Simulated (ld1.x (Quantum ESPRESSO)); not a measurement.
# A TM potential for neodymium, from input to tests

Aim: build the potential from the settings below, then test how well it stands in for the atom: other configurations, scattering, ghost states and the plane-wave cutoff that it needs.

Program: ld1.x (Quantum ESPRESSO) 7.5. Reference atom: PBE, scalar-relativistic, spherical and spin-unpolarised. All values are calculated.

**1. The design**

The settings as typed:

| Item | Value |
| --- | --- |
| element | neodymium (Nd, Z = 60) |
| type | norm-conserving Troullier–Martins (Kleinman–Bylander form) |
| frozen core | [Xe] |
| valence charge | 6 |
| reference configuration | 4f4 5d0 6s2 6p0 |
| partial waves | 6s (bound): rc 3.45 bohr; 5d (bound, empty): rc 2.85 bohr; 4f (bound): rc 1.60 bohr; 6p (bound, empty): rc 3.80 bohr |
| local potential | the p channel |
| core correction | a·sin(br)/r model core inside 1.55 bohr |

The nodes and maxima of the atom's own shells, from an earlier all-electron run, set the scale for the radii.

All-electron outer shells of the reference configuration (PBE, scalar-relativistic, ld1.x):

| shell | level (eV) | outermost node (bohr) | outermost maximum (bohr) |
| --- | --- | --- | --- |
| 5s | -40.46 | 0.72 | 1.32 |
| 5p | -22.09 | 0.77 | 1.50 |
| 6s | -3.50 | 1.77 | 3.78 |
| 5d | -1.92 | 0.88 | 2.24 |
| 4f | -1.75 | – | 0.67 |
| 6p | -1.23 | 2.14 | 5.04 |

**2. Generation**

File Nd.in:

```
 &input
   title='Nd', zed=60., rel=1, dft='PBE', iswitch=3,
   config='[Xe] 4f4 5d0 6s2 6p0',
   nld=4, rlderiv=4.10, eminld=-2.0, emaxld=5.0, deld=0.02
 /
 &inputp
   pseudotype=2, tm=.true., lloc=1,
   nlcc=.true., rcore=1.55,
   file_pseudopw='Nd.UPF', file_wfcaegen='ae.wfc', file_wfcncgen='nc.wfc', file_beta='beta', file_chi='chi'
 /
4
6S  1  0   2.00   0.00  3.45  3.45  0.0
5D  3  2   0.00   0.00  2.85  2.85  0.0
4F  4  3   4.00   0.00  1.60  1.60  0.0
6P  2  1   0.00   0.00  3.80  3.80  0.0
 &test
   configts(1)='4f4 5d0 6s2 6p0'
 /
```

The run is started by

```console
$ ld1.x < Nd.in > Nd.out
```

What the program wrote to Nd.out (without the banner and most projector matrices):

```text
     Program LD1 v.7.5
     --------------------------- All-electron run ----------------------------

     Nd
     scalar relativistic calculation

     atomic number is 60.00
     dft =PBE   lsd =0 sic =0 latt =0  beta=0.20 tr2=1.0E-14
     Exchange-correlation= PBE
                           (   1   4   3   4   0   0   0)
     mesh =1257 r(mesh) = 100.04854 a.u. xmin = -7.00 dx = 0.01250
     1 Ry =  13.60569312 eV, c = 137.03599908

     n l     nl                  e(Ry)          e(Ha)          e(eV)
     1 0     1S 1( 2.00)     -3190.1189     -1595.0594    -43403.7785
     2 0     2S 1( 2.00)      -515.9784      -257.9892     -7020.2431
     2 1     2P 1( 6.00)      -461.2298      -230.6149     -6275.3515
     3 0     3S 1( 2.00)      -111.9436       -55.9718     -1523.0700
     3 1     3P 1( 6.00)       -94.6801       -47.3401     -1288.1884
     4 0     4S 1( 2.00)       -22.2614       -11.1307      -302.8824
     4 1     4P 1( 6.00)       -16.6084        -8.3042      -225.9694
     3 2     3D 1(10.00)       -70.7413       -35.3706      -962.4844
     5 0     5S 1( 2.00)        -2.9740        -1.4870       -40.4628
     5 1     5P 1( 6.00)        -1.6235        -0.8117       -22.0885
     4 2     4D 1(10.00)        -8.5754        -4.2877      -116.6739
     4 3     4F 1( 4.00)        -0.1287        -0.0644        -1.7511
     5 2     5D 1( 0.00)        -0.1409        -0.0705        -1.9173
     6 0     6S 1( 2.00)        -0.2574        -0.1287        -3.5017
     6 1     6P 1( 0.00)        -0.0905        -0.0453        -1.2318

     final scf error:  2.0E-15 reached in  33 iterations

     Etot =  -19247.976099 Ry,   -9623.988049 Ha, -261882.056035 eV

     Ekin =   20487.125564 Ry,   10243.562782 Ha,  278741.543393 eV
     Encl =  -46749.361189 Ry,  -23374.680594 Ha, -636057.462031 eV
     Eh   =    7458.516287 Ry,    3729.258143 Ha,  101478.283748 eV
     Exc  =    -444.256760 Ry,    -222.128380 Ha,   -6044.421145 eV

     normalization and overlap integrals

     s(1S/1S) =  1.000000  <r> =   0.0236  <r2> =    0.0008  r(max) =   0.0151
     s(2S/2S) =  1.000000  <r> =   0.1010  <r2> =    0.0120  r(max) =   0.0857
     s(2P/2P) =  1.000000  <r> =   0.0888  <r2> =    0.0096  r(max) =   0.0693
     s(3S/3S) =  1.000000  <r> =   0.2663  <r2> =    0.0810  r(max) =   0.2449
     s(3P/3P) =  1.000000  <r> =   0.2645  <r2> =    0.0811  r(max) =   0.2389
     s(4S/4S) =  1.000000  <r> =   0.6073  <r2> =    0.4161  r(max) =   0.5659
     s(4P/4P) =  1.000000  <r> =   0.6431  <r2> =    0.4703  r(max) =   0.5875
     s(3D/3D) =  1.000000  <r> =   0.2417  <r2> =    0.0688  r(max) =   0.1956
     s(5S/5S) =  1.000000  <r> =   1.4729  <r2> =    2.4409  r(max) =   1.3240
     s(5P/5P) =  1.000000  <r> =   1.7289  <r2> =    3.3995  r(max) =   1.5003
     s(4D/4D) =  1.000000  <r> =   0.7070  <r2> =    0.5802  r(max) =   0.6176
     s(4F/4F) =  1.000001  <r> =   1.1296  <r2> =    1.8440  r(max) =   0.6657
     s(5D/5D) =  1.000000  <r> =   3.3226  <r2> =   13.7749  r(max) =   2.2382
     s(6S/6S) =  1.000000  <r> =   4.4360  <r2> =   22.3352  r(max) =   3.7835
     s(6P/6P) =  1.000000  <r> =   6.1391  <r2> =   43.2793  r(max) =   5.0438

     ------------------------ End of All-electron run ------------------------

     --------------------- Generating NC pseudopotential ---------------------

      Generating local pot.: lloc=1, matching radius rcloc =   3.8000

      Computing core charge for nlcc:

       r > 1.56 : true rho core
       r < 1.56 : rho core = a sin(br)/r    a=   6.08  b=   1.51

      Integrated core pseudo-charge :  10.65

      Wfc   6S  rcut= 3.423  Using Troullier-Martins method

      Wfc   5D  rcut= 2.874  Using Troullier-Martins method

      Wfc   4F  rcut= 1.617  Using Troullier-Martins method

     ------------------- End of pseudopotential generation -------------------

     [... the all-electron block is printed once more ...]


     Computing logarithmic derivative in   4.10385
     Computing logarithmic derivative in   4.10385
     Computing the partial wave expansion
     R is outside the sphere for l=    0 j= 0.00
       no projector for channel:   1
     R is outside the sphere for l=    2 j= 0.00
     R is outside the sphere for l=    3 j= 0.00

     ---------------------- Testing the pseudopotential ----------------------

     Nd
     scalar relativistic calculation

     atomic number is 60.00   valence charge is  6.00
     dft =PBE   lsd =0 sic =0 latt =0  beta=0.20 tr2=1.0E-14
     mesh =1257 r(mesh) = 100.04854 xmin = -7.00 dx = 0.01250

     n l     nl             e AE (Ry)        e PS (Ry)    De AE-PS (Ry)
     4 3     4F   1( 4.00)       -0.12871       -0.12870       -0.00000
     3 2     5D   1( 0.00)       -0.14092       -0.14092       -0.00000
     1 0     6S   1( 2.00)       -0.25737       -0.25737        0.00000
     2 1     6P   1( 0.00)       -0.09054       -0.09054        0.00000

     eps = 3.5E-15  iter =  7

     Etot =  -19247.976099 Ry,   -9623.988049 Ha, -261882.056035 eV
     Etotps =   -29.199602 Ry,     -14.599801 Ha,    -397.280830 eV

     Ekin =      75.675927 Ry,      37.837963 Ha,    1029.623435 eV
     Encl =     -33.058101 Ry,     -16.529051 Ha,    -449.778383 eV
     Ehrt =      17.687790 Ry,       8.843895 Ha,     240.654649 eV
     Ecxc =     -18.583337 Ry,      -9.291669 Ha,    -252.839184 eV
     (Ecc =     -11.121828 Ry,      -5.560914 Ha,    -151.320178 eV)
     Epseu=     -70.921881 Ry,     -35.460940 Ha,    -964.941347 eV

     ---------------------- End of pseudopotential test ----------------------
```

It took 3.9 s on 1 thread of Neoverse-V1, shared host. This counts the later configuration tests of the new file too.

All-electron and pseudo partial waves u(r) = r·R(r), from the program's wave files:

```csv
r (bohr),4f AE,4f PS,6p AE,6p PS
0.190,0.2391,0.0281,-0.0702,0.0019
0.380,0.7151,0.3085,0.0649,0.0076
0.570,0.9333,0.8222,0.0936,0.0166
0.760,0.9372,1.0909,-0.0023,0.0284
0.950,0.8529,0.9973,-0.1040,0.0421
1.140,0.7475,0.8001,-0.1651,0.0570
1.330,0.6459,0.6528,-0.1822,0.0723
1.520,0.5550,0.5550,-0.1650,0.0878
1.710,0.4761,0.4761,-0.1253,0.1032
1.900,0.4086,0.4086,-0.0727,0.1189
2.090,0.3516,0.3516,-0.0144,0.1356
2.280,0.3036,0.3036,0.0449,0.1541
2.470,0.2632,0.2632,0.1023,0.1752
2.660,0.2294,0.2294,0.1560,0.1997
2.850,0.2009,0.2009,0.2053,0.2278
3.040,0.1768,0.1768,0.2497,0.2590
3.230,0.1564,0.1564,0.2892,0.2919
3.420,0.1391,0.1391,0.3239,0.3243
3.610,0.1243,0.1243,0.3540,0.3540
3.800,0.1114,0.1114,0.3795,0.3795
3.990,0.1003,0.1003,0.4006,0.4006
4.180,0.0905,0.0905,0.4176,0.4176
4.370,0.0819,0.0819,0.4305,0.4305
4.560,0.0742,0.0742,0.4399,0.4399
4.750,0.0673,0.0673,0.4458,0.4458
4.940,0.0612,0.0612,0.4487,0.4487
```

[end of part 1 of 2]
